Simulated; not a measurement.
# Mg2Al2Se5: the cost of one run

Method: DFT PBE, scalar-relativistic, plane waves, PAW.

### Step 1. The structure to begin with

The structure is trigonal, space group P-3m1 (No. 164). The conventional cell has a = 3.887 Å, b = 3.887 Å, c = 16.336 Å, α = 90.00°, β = 90.00°, γ = 120.00°. Mg (site symmetry 3m) has 6 Se at 2.66 to 2.75 Å as nearest neighbours. Al (site symmetry 3m) has 4 Se at 2.29 to 2.48 Å as nearest neighbours. Se (site symmetry 3m) has 3 Al at 2.48 Å as nearest neighbours. Se (site symmetry 3m) is surrounded by 1 Al at 2.29 Å and 3 Mg at 2.66 Å. Se (site symmetry -3m) has 6 Mg at 2.75 Å as nearest neighbours.

Coordinates:

```cif
data_structure
_symmetry_space_group_name_H-M 'P 1'
_symmetry_Int_Tables_number 1
_cell_length_a 3.8873
_cell_length_b 3.8873
_cell_length_c 16.3360
_cell_angle_alpha 90.000
_cell_angle_beta 90.000
_cell_angle_gamma 120.000
_cell_volume 213.78
loop_
_atom_site_label
_atom_site_type_symbol
_atom_site_fract_x
_atom_site_fract_y
_atom_site_fract_z
_atom_site_occupancy
Mg1 Mg 0.33333 0.66667 0.59683 1
Mg2 Mg 0.66667 0.33333 0.40317 1
Al1 Al 0.33333 0.66667 0.17597 1
Al2 Al 0.66667 0.33333 0.82403 1
Se1 Se 0.66667 0.33333 0.11175 1
Se2 Se 0.33333 0.66667 0.88825 1
Se3 Se 0.66667 0.33333 0.68406 1
Se4 Se 0.33333 0.66667 0.31594 1
Se5 Se 0.00000 0.00000 0.50000 1
```

(A quick probe on a coarse mesh, which set the mesh and smearing, is not shown.)

### Step 3. The relaxation

Contents of input.yaml:

```yaml
crystal:
  lattice:
    - [3.8872864197, 0.0, 0.0]
    - [-1.9436432098, 3.3664887912, 0.0]
    - [0.0, 0.0, 16.33597408]
  atoms:
    - { symbol: Mg, position: [0.33333333, 0.66666667, 0.59683117] }
    - { symbol: Mg, position: [0.66666667, 0.33333333, 0.40316883] }
    - { symbol: Al, position: [0.33333333, 0.66666667, 0.175973] }
    - { symbol: Al, position: [0.66666667, 0.33333333, 0.824027] }
    - { symbol: Se, position: [0.66666667, 0.33333333, 0.11174943] }
    - { symbol: Se, position: [0.33333333, 0.66666667, 0.88825057] }
    - { symbol: Se, position: [0.66666667, 0.33333333, 0.68405651] }
    - { symbol: Se, position: [0.33333333, 0.66666667, 0.31594349] }
    - { symbol: Se, position: [0.0, 0.0, 0.5] }
basis:
  ecutwfc: 420
kpoints:
  mp_grid: { grid: [12, 12, 2] }
hamiltonian:
  xc: pbe
scf:
  occupations: { method: gaussian, width: 0.02 }
output:
  forces: true
  stress: true
  eigenvalues: true
relax:
  adjacent_minimum: "off"
  f_tol: 0.01
  max_steps: 80
  cell: { stress_tol: 0.05 }
```

The run is started by

```sh
> dft run input.yaml --threads 1 --pin off --max-ram 2560MiB --backend cpu --events-out ev --progress --plain --runs-dir out
```

Q: Estimate wall time and peak memory on 1 thread of Arm Neoverse V2, shared host.

About 5 min, with a peak of 0.7 GiB.
